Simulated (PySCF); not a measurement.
# C₄H₈OSi: core binding energies at several levels of theory, part 2 of 4

PySCF 2.14.0. Atoms count from 0.

**5. Core-electron binding energies: PBE0, X2C**

What the job is given:

```
{"job": {"kind": "xps", "xc": "PBE0"}, "charge": 0, "multiplicity": 1}
Si     2.393774    -0.136215     0.452247
O      0.915556     0.656385     0.271645
C     -0.258679     0.018997     0.206026
C     -0.681786    -1.258548     0.265185
C     -2.128393    -0.849849     0.085940
C     -1.618574     0.622697     0.020272
H      2.610134    -1.073205    -0.689192
H      2.409467    -0.901856     1.733244
H      3.420632     0.936550     0.461646
H     -0.191708    -2.226078     0.391498
H     -2.796968    -1.059307     0.937499
H     -2.616213    -1.201170    -0.838662
H     -1.962070     1.276844     0.837794
H     -1.781845     1.135548    -0.941353
```

With the program's defaults for keys left out, this is: delta-SCF UKS PBE0, pcX-2 on the ionised atom, pcseg-1 elsewhere, spin-free X2C.

The log of the run:

```text
ground state, core basis on atom 0 (Si), 170 functions
  cycle   1  E = -522.15780066  |g| = 5.48e-01
  cycle   2  E = -522.10056539  |g| = 7.82e-01
  cycle   3  E = -522.21633253  |g| = 9.98e-02
  cycle   4  E = -522.21792990  |g| = 4.89e-02
  cycle   5  E = -522.21849602  |g| = 1.29e-02
  cycle   6  E = -522.21853545  |g| = 3.09e-03
  cycle   7  E = -522.21853840  |g| = 2.97e-04
  E(ground) = -522.21861751 Eh
hole in Si 1s of atom 0
  cycle   1  E = -453.33211346  |g| = 4.38e+00
  cycle   2  E = -452.63626566  |g| = 2.19e+00
  cycle   3  E = -453.11032450  |g| = 1.53e+00
  cycle   4  E = -454.28845238  |g| = 4.93e-01
  cycle   5  E = -454.34878238  |g| = 3.56e-01
  cycle   6  E = -454.39776014  |g| = 8.17e-02
  cycle   7  E = -454.40086381  |g| = 2.42e-02
  cycle   8  E = -454.40112753  |g| = 9.51e-03
  cycle   9  E = -454.40116943  |g| = 1.48e-03
  cycle  10  E = -454.40117062  |g| = 3.92e-04
  E(ion) = -454.40124942 Eh   <S^2> = 0.7519   hole on atom = 1.000   binding energy = 1845.405 eV
hole in Si 2p of atom 0
  cycle   1  E = -517.94388604  |g| = 1.22e+00
  cycle   2  E = -517.62238927  |g| = 1.12e+00
  cycle   3  E = -518.15723462  |g| = 4.16e-01
  cycle   4  E = -518.25820115  |g| = 9.50e-02
  cycle   5  E = -518.26085564  |g| = 8.35e-02
  cycle   6  E = -518.26356880  |g| = 3.11e-02
  cycle   7  E = -518.26403251  |g| = 4.28e-03
  cycle   8  E = -518.26404307  |g| = 2.68e-03
  cycle   9  E = -518.26404724  |g| = 1.03e-03
  cycle  10  E = -518.26404855  |g| = 3.50e-04
  E(ion) = -518.26411982 Eh   <S^2> = 0.7527   hole on atom = 1.002   binding energy = 107.607 eV
  2p3/2 = 107.357 eV   2p1/2 = 107.975 eV
ground state, core basis on atom 1 (O), 159 functions
  cycle   1  E = -522.17963821  |g| = 9.22e-02
  cycle   2  E = -522.17932782  |g| = 5.07e-02
  cycle   3  E = -522.17924906  |g| = 5.46e-02
  cycle   4  E = -522.17984395  |g| = 4.90e-03
  cycle   5  E = -522.17984877  |g| = 1.16e-03
  cycle   6  E = -522.17984844  |g| = 1.60e-04
  E(ground) = -522.17967396 Eh
hole in O 1s of atom 1
  cycle   1  E = -501.58004254  |g| = 2.24e+00
  cycle   2  E = -501.03190835  |g| = 2.24e+00
  cycle   3  E = -502.27559080  |g| = 5.47e-01
  cycle   4  E = -502.32896582  |g| = 4.11e-01
  cycle   5  E = -502.41402650  |g| = 4.80e-02
  cycle   6  E = -502.41476682  |g| = 1.98e-02
  cycle   7  E = -502.41496352  |g| = 2.19e-03
  cycle   8  E = -502.41496598  |g| = 7.49e-04
  cycle   9  E = -502.41496617  |g| = 4.21e-04
  E(ion) = -502.41462980 Eh   <S^2> = 0.7583   hole on atom = 1.000   binding energy = 537.834 eV
ground state, core basis on atom 2 (C), 159 functions
  cycle   1  E = -522.15247820  |g| = 9.15e-02
  cycle   2  E = -522.15109119  |g| = 1.13e-01
  cycle   3  E = -522.15331082  |g| = 2.06e-02
  cycle   4  E = -522.15335940  |g| = 1.21e-02
  cycle   5  E = -522.15339402  |g| = 6.58e-04
  cycle   6  E = -522.15339398  |g| = 2.21e-04
  E(ground) = -522.15329700 Eh
hole in C 1s of atom 2
  cycle   1  E = -510.87388179  |g| = 1.53e+00
  cycle   2  E = -510.03124643  |g| = 1.98e+00
  cycle   3  E = -511.37561139  |g| = 3.88e-01
  cycle   4  E = -511.41343762  |g| = 2.51e-01
  cycle   5  E = -511.44200444  |g| = 7.52e-02
  cycle   6  E = -511.44418202  |g| = 2.03e-02
  cycle   7  E = -511.44442261  |g| = 5.73e-03
  cycle   8  E = -511.44452480  |g| = 3.71e-03
  cycle   9  E = -511.44458527  |g| = 2.57e-03
  cycle  10  E = -511.44461379  |g| = 1.06e-03
  cycle  11  E = -511.44461522  |g| = 3.07e-04
  E(ion) = -511.44448673 Eh   <S^2> = 0.7999   hole on atom = 1.000   binding energy = 291.402 eV
ground state, core basis on atom 3 (C), 159 functions
  cycle   1  E = -522.15056098  |g| = 6.17e-02
  cycle   2  E = -522.15030503  |g| = 3.96e-02
  cycle   3  E = -522.15037669  |g| = 3.55e-02
  cycle   4  E = -522.15068443  |g| = 4.71e-03
  cycle   5  E = -522.15068932  |g| = 4.09e-04
  E(ground) = -522.15034321 Eh
hole in C 1s of atom 3
  cycle   1  E = -510.94030945  |g| = 1.52e+00
  cycle   2  E = -510.30189374  |g| = 1.82e+00
  cycle   3  E = -511.44298236  |g| = 4.27e-01
  cycle   4  E = -511.48294280  |g| = 3.02e-01
  cycle   5  E = -511.51755152  |g| = 4.92e-02
  cycle   6  E = -511.51846196  |g| = 1.56e-02
  cycle   7  E = -511.51859532  |g| = 4.21e-03
  cycle   8  E = -511.51861550  |g| = 2.04e-03
  cycle   9  E = -511.51862219  |g| = 1.16e-03
  cycle  10  E = -511.51862459  |g| = 4.34e-04
  E(ion) = -511.51832015 Eh   <S^2> = 0.7726   hole on atom = 1.000   binding energy = 289.312 eV
ground state, core basis on atom 4 (C), 159 functions
  cycle   1  E = -522.14912177  |g| = 5.91e-02
  cycle   2  E = -522.14910091  |g| = 1.87e-02
  cycle   3  E = -522.14909888  |g| = 1.89e-02
  cycle   4  E = -522.14918256  |g| = 3.80e-03
  cycle   5  E = -522.14918613  |g| = 2.33e-04
  E(ground) = -522.14893218 Eh
hole in C 1s of atom 4
  cycle   1  E = -510.92447317  |g| = 1.52e+00
  cycle   2  E = -510.45609479  |g| = 1.69e+00
  cycle   3  E = -511.44189279  |g| = 3.15e-01
  cycle   4  E = -511.46282944  |g| = 2.21e-01
  cycle   5  E = -511.48373336  |g| = 3.58e-02
  cycle   6  E = -511.48426557  |g| = 9.27e-03
  cycle   7  E = -511.48431320  |g| = 2.78e-03
  cycle   8  E = -511.48432057  |g| = 1.47e-03
  cycle   9  E = -511.48432190  |g| = 9.30e-04
  cycle  10  E = -511.48432457  |g| = 1.98e-04
  E(ion) = -511.48399622 Eh   <S^2> = 0.7644   hole on atom = 1.000   binding energy = 290.208 eV
ground state, core basis on atom 5 (C), 159 functions
  cycle   1  E = -522.14892888  |g| = 5.94e-02
  cycle   2  E = -522.14885946  |g| = 2.41e-02
  cycle   3  E = -522.14881620  |g| = 2.71e-02
  cycle   4  E = -522.14899780  |g| = 5.20e-03
  cycle   5  E = -522.14900446  |g| = 4.35e-04
  E(ground) = -522.14905215 Eh
hole in C 1s of atom 5
  cycle   1  E = -510.92451649  |g| = 1.52e+00
  cycle   2  E = -510.45685315  |g| = 1.69e+00
  cycle   3  E = -511.44304611  |g| = 3.04e-01
  cycle   4  E = -511.46971916  |g| = 1.67e-01
  cycle   5  E = -511.48248981  |g| = 3.79e-02
  cycle   6  E = -511.48302811  |g| = 1.93e-02
  cycle   7  E = -511.48318067  |g| = 3.63e-03
  cycle   8  E = -511.48318951  |g| = 1.88e-03
  cycle   9  E = -511.48319305  |g| = 6.89e-04
  cycle  10  E = -511.48319411  |g| = 1.97e-04
  E(ion) = -511.48318284 Eh   <S^2> = 0.7641   hole on atom = 1.000   binding energy = 290.233 eV
```

It took 95 s on 1 thread of Arm Neoverse N1, shared host; peak memory 0.65 GiB.

Binding energies by hole, beside the orbital energy of the ground state; the difference holds orbital relaxation and, for a density functional, its self-interaction error:

```csv
hole,stands for,environment,ΔSCF (eV; 2p as the shell's mean),−ε (eV),⟨S²⟩
Si1s on Si0,Si0,"silicon bonded to O, 3 H",1845.40,1807.5,0.752
Si2p on Si0,Si0,"silicon bonded to O, 3 H",107.56,100.3,0.753
O1s on O1,O1,"oxygen bonded to C, Si",537.83,523.7,0.758
C1s on C2,C2,alkene carbon bearing oxygen,291.40,280.0,0.800
C1s on C3,C3,β carbon of an enol-ether or enamine type C=C,289.31,278.1,0.773
C1s on C4,C4,allylic sp3 CH2,290.21,278.5,0.764
C1s on C5,C5,allylic sp3 CH2,290.23,278.5,0.764
```

With the spin-orbit splitting: Si0 2p3/2 107.36, 2p1/2 107.98 eV. The table gives each 2p level as the mean over the whole 2p shell (two parts 2p3/2, one part 2p1/2), which differs a little from the single hole in the log.

**6. Core-electron binding energies: PBE, X2C**

Settings changed since step 5:

```diff
@@ -1,2 +1,2 @@
-{"job": {"kind": "xps", "xc": "PBE0"}, "charge": 0, "multiplicity": 1}
+{"job": {"kind": "xps", "xc": "PBE"}, "charge": 0, "multiplicity": 1}
 Si     2.393774    -0.136215     0.452247
```

Level: delta-SCF UKS PBE, pcX-2 on the ionised atom, pcseg-1 elsewhere, spin-free X2C.

The log of the run:

```text
ground state, core basis on atom 0 (Si), 170 functions
  cycle   1  E = -522.07475744  |g| = 6.80e-01
  cycle   2  E = -521.80282501  |g| = 1.33e+00
  cycle   3  E = -522.16504613  |g| = 2.16e-01
  cycle   4  E = -522.17296220  |g| = 1.06e-01
  cycle   5  E = -522.17558406  |g| = 3.87e-02
  cycle   6  E = -522.17596110  |g| = 9.53e-03
  cycle   7  E = -522.17598262  |g| = 1.07e-03
  cycle   8  E = -522.17598301  |g| = 4.56e-04
  E(ground) = -522.17607556 Eh
hole in Si 1s of atom 0
  cycle   1  E = -453.32316145  |g| = 4.41e+00
  cycle   2  E = -452.01950343  |g| = 2.64e+00
  cycle   3  E = -451.60943365  |g| = 2.10e+00
  cycle   4  E = -454.18314312  |g| = 7.09e-01
  cycle   5  E = -454.21446402  |g| = 6.78e-01
  cycle   6  E = -454.37566707  |g| = 2.24e-01
  cycle   7  E = -454.40019260  |g| = 7.22e-02
  cycle   8  E = -454.40240630  |g| = 3.49e-02
  cycle   9  E = -454.40301683  |g| = 5.73e-03
  cycle  10  E = -454.40303401  |g| = 1.91e-03
  cycle  11  E = -454.40303504  |g| = 4.13e-04
  E(ion) = -454.40312540 Eh   <S^2> = 0.7515   hole on atom = 1.000   binding energy = 1844.196 eV
hole in Si 2p of atom 0
  cycle   1  E = -517.91034380  |g| = 1.23e+00
  cycle   2  E = -516.55000313  |g| = 1.63e+00
  cycle   3  E = -517.86029847  |g| = 8.07e-01
  cycle   4  E = -518.19207866  |g| = 2.75e-01
  cycle   5  E = -518.19636528  |g| = 2.95e-01
  cycle   6  E = -518.23153715  |g| = 7.62e-02
  cycle   7  E = -518.23438641  |g| = 3.11e-02
  cycle   8  E = -518.23481588  |g| = 9.62e-03
  cycle   9  E = -518.23486343  |g| = 1.97e-03
  cycle  10  E = -518.23486477  |g| = 6.23e-04
  cycle  11  E = -518.23486480  |g| = 1.25e-04
  E(ion) = -518.23494604 Eh   <S^2> = 0.7518   hole on atom = 1.002   binding energy = 107.244 eV
  2p3/2 = 106.980 eV   2p1/2 = 107.607 eV
ground state, core basis on atom 1 (O), 159 functions
  cycle   1  E = -522.13530977  |g| = 1.16e-01
  cycle   2  E = -522.13368986  |g| = 9.64e-02
  cycle   3  E = -522.13298488  |g| = 1.12e-01
  cycle   4  E = -522.13560605  |g| = 1.84e-02
  cycle   5  E = -522.13569047  |g| = 4.41e-03
  cycle   6  E = -522.13569524  |g| = 5.25e-04
  cycle   7  E = -522.13569540  |g| = 2.50e-04
  E(ground) = -522.13543407 Eh
hole in O 1s of atom 1
  cycle   1  E = -501.54397465  |g| = 2.26e+00
  cycle   2  E = -499.99388568  |g| = 2.80e+00
  cycle   3  E = -501.94634956  |g| = 8.95e-01
  cycle   4  E = -502.08183007  |g| = 7.45e-01
  cycle   5  E = -502.37414501  |g| = 1.24e-01
  cycle   6  E = -502.37831825  |g| = 6.91e-02
  cycle   7  E = -502.38074927  |g| = 1.07e-02
  cycle   8  E = -502.38079515  |g| = 2.32e-03
  cycle   9  E = -502.38079656  |g| = 7.19e-04
  cycle  10  E = -502.38079631  |g| = 1.84e-04
  E(ion) = -502.38033897 Eh   <S^2> = 0.7567   hole on atom = 1.000   binding energy = 537.564 eV
ground state, core basis on atom 2 (C), 159 functions
  cycle   1  E = -522.10820495  |g| = 1.06e-01
  cycle   2  E = -522.10428044  |g| = 1.66e-01
  cycle   3  E = -522.10898642  |g| = 3.85e-02
  cycle   4  E = -522.10901054  |g| = 3.24e-02
  cycle   5  E = -522.10928614  |g| = 2.20e-03
  cycle   6  E = -522.10928580  |g| = 7.07e-04
  cycle   7  E = -522.10928787  |g| = 9.05e-05
  E(ground) = -522.10912286 Eh
hole in C 1s of atom 2
  cycle   1  E = -510.84754149  |g| = 1.54e+00
  cycle   2  E = -508.81050243  |g| = 2.62e+00
  cycle   3  E = -511.28022521  |g| = 5.36e-01
  cycle   4  E = -511.21620254  |g| = 6.55e-01
  cycle   5  E = -511.41175372  |g| = 1.22e-01
  cycle   6  E = -511.41793990  |g| = 3.17e-02
  cycle   7  E = -511.41835553  |g| = 1.43e-02
  cycle   8  E = -511.41846086  |g| = 1.95e-03
  cycle   9  E = -511.41846424  |g| = 1.47e-03
  cycle  10  E = -511.41846636  |g| = 7.45e-04
  cycle  11  E = -511.41846687  |g| = 2.74e-04
  E(ion) = -511.41827568 Eh   <S^2> = 0.7749   hole on atom = 1.000   binding energy = 290.913 eV
ground state, core basis on atom 3 (C), 159 functions
  cycle   1  E = -522.10688051  |g| = 7.60e-02
  cycle   2  E = -522.10595432  |g| = 6.51e-02
  cycle   3  E = -522.10565123  |g| = 7.29e-02
  cycle   4  E = -522.10700375  |g| = 1.40e-02
  cycle   5  E = -522.10704019  |g| = 1.22e-03
  cycle   6  E = -522.10704249  |g| = 2.85e-04
  E(ground) = -522.10656096 Eh
hole in C 1s of atom 3
  cycle   1  E = -510.91058595  |g| = 1.53e+00
  cycle   2  E = -509.48192415  |g| = 2.31e+00
  cycle   3  E = -511.32563481  |g| = 6.33e-01
  cycle   4  E = -511.35146849  |g| = 5.93e-01
  cycle   5  E = -511.48515872  |g| = 9.61e-02
  cycle   6  E = -511.48873664  |g| = 3.52e-02
  cycle   7  E = -511.48934085  |g| = 9.29e-03
  cycle   8  E = -511.48938082  |g| = 3.64e-03
  cycle   9  E = -511.48938644  |g| = 1.12e-03
  cycle  10  E = -511.48938765  |g| = 2.58e-04
  E(ion) = -511.48897391 Eh   <S^2> = 0.7663   hole on atom = 1.000   binding energy = 288.919 eV
ground state, core basis on atom 4 (C), 159 functions
  cycle   1  E = -522.10549416  |g| = 7.33e-02
  cycle   2  E = -522.10536913  |g| = 2.87e-02
  cycle   3  E = -522.10521961  |g| = 3.75e-02
  cycle   4  E = -522.10554502  |g| = 9.47e-03
  cycle   5  E = -522.10556887  |g| = 9.10e-04
  cycle   6  E = -522.10556674  |g| = 4.48e-04
  E(ground) = -522.10521173 Eh
hole in C 1s of atom 4
  cycle   1  E = -510.89347285  |g| = 1.53e+00
  cycle   2  E = -509.71214344  |g| = 2.17e+00
  cycle   3  E = -511.33233656  |g| = 5.22e-01
  cycle   4  E = -511.29901068  |g| = 5.84e-01
  cycle   5  E = -511.45190219  |g| = 8.03e-02
  cycle   6  E = -511.45423039  |g| = 3.37e-02
  cycle   7  E = -511.45477530  |g| = 9.93e-03
  cycle   8  E = -511.45481131  |g| = 4.92e-03
  cycle   9  E = -511.45482299  |g| = 6.50e-04
  cycle  10  E = -511.45482307  |g| = 2.10e-04
  E(ion) = -511.45437079 Eh   <S^2> = 0.7614   hole on atom = 1.000   binding energy = 289.824 eV
ground state, core basis on atom 5 (C), 159 functions
  cycle   1  E = -522.10520441  |g| = 7.34e-02
  cycle   2  E = -522.10492735  |g| = 3.78e-02
  cycle   3  E = -522.10435477  |g| = 5.95e-02
  cycle   4  E = -522.10524169  |g| = 1.44e-02
  cycle   5  E = -522.10529019  |g| = 1.33e-03
  cycle   6  E = -522.10529030  |g| = 4.41e-04
  E(ground) = -522.10532014 Eh
hole in C 1s of atom 5
  cycle   1  E = -510.89346725  |g| = 1.53e+00
  cycle   2  E = -509.71291959  |g| = 2.17e+00
  cycle   3  E = -511.35783159  |g| = 4.57e-01
  cycle   4  E = -511.37071602  |g| = 4.01e-01
  cycle   5  E = -511.44692774  |g| = 1.21e-01
  cycle   6  E = -511.45209428  |g| = 6.70e-02
  cycle   7  E = -511.45388276  |g| = 9.12e-03
  cycle   8  E = -511.45391915  |g| = 3.40e-03
  cycle   9  E = -511.45392490  |g| = 5.47e-04
  cycle  10  E = -511.45392590  |g| = 1.98e-04
  E(ion) = -511.45387570 Eh   <S^2> = 0.7612   hole on atom = 1.000   binding energy = 289.841 eV
```

Run time: 50 s. Hardware: 1 thread of Arm Neoverse N1, shared host; peak memory 0.56 GiB.

Binding energies by hole, beside the orbital energy of the ground state; the difference holds orbital relaxation and, for a density functional, its self-interaction error:

```csv
hole,stands for,environment,ΔSCF (eV; 2p as the shell's mean),−ε (eV),⟨S²⟩
Si1s on Si0,Si0,"silicon bonded to O, 3 H",1844.20,1784.3,0.751
Si2p on Si0,Si0,"silicon bonded to O, 3 H",107.19,94.8,0.752
O1s on O1,O1,"oxygen bonded to C, Si",537.56,511.3,0.757
C1s on C2,C2,alkene carbon bearing oxygen,290.91,270.6,0.775
C1s on C3,C3,β carbon of an enol-ether or enamine type C=C,288.92,268.8,0.766
C1s on C4,C4,allylic sp3 CH2,289.82,269.2,0.761
C1s on C5,C5,allylic sp3 CH2,289.84,269.2,0.761
```

With the spin-orbit splitting: Si0 2p3/2 106.98, 2p1/2 107.61 eV. The table gives each 2p level as the mean over the whole 2p shell (two parts 2p3/2, one part 2p1/2), which differs a little from the single hole in the log.

(Part 2 of 4 ends here.)
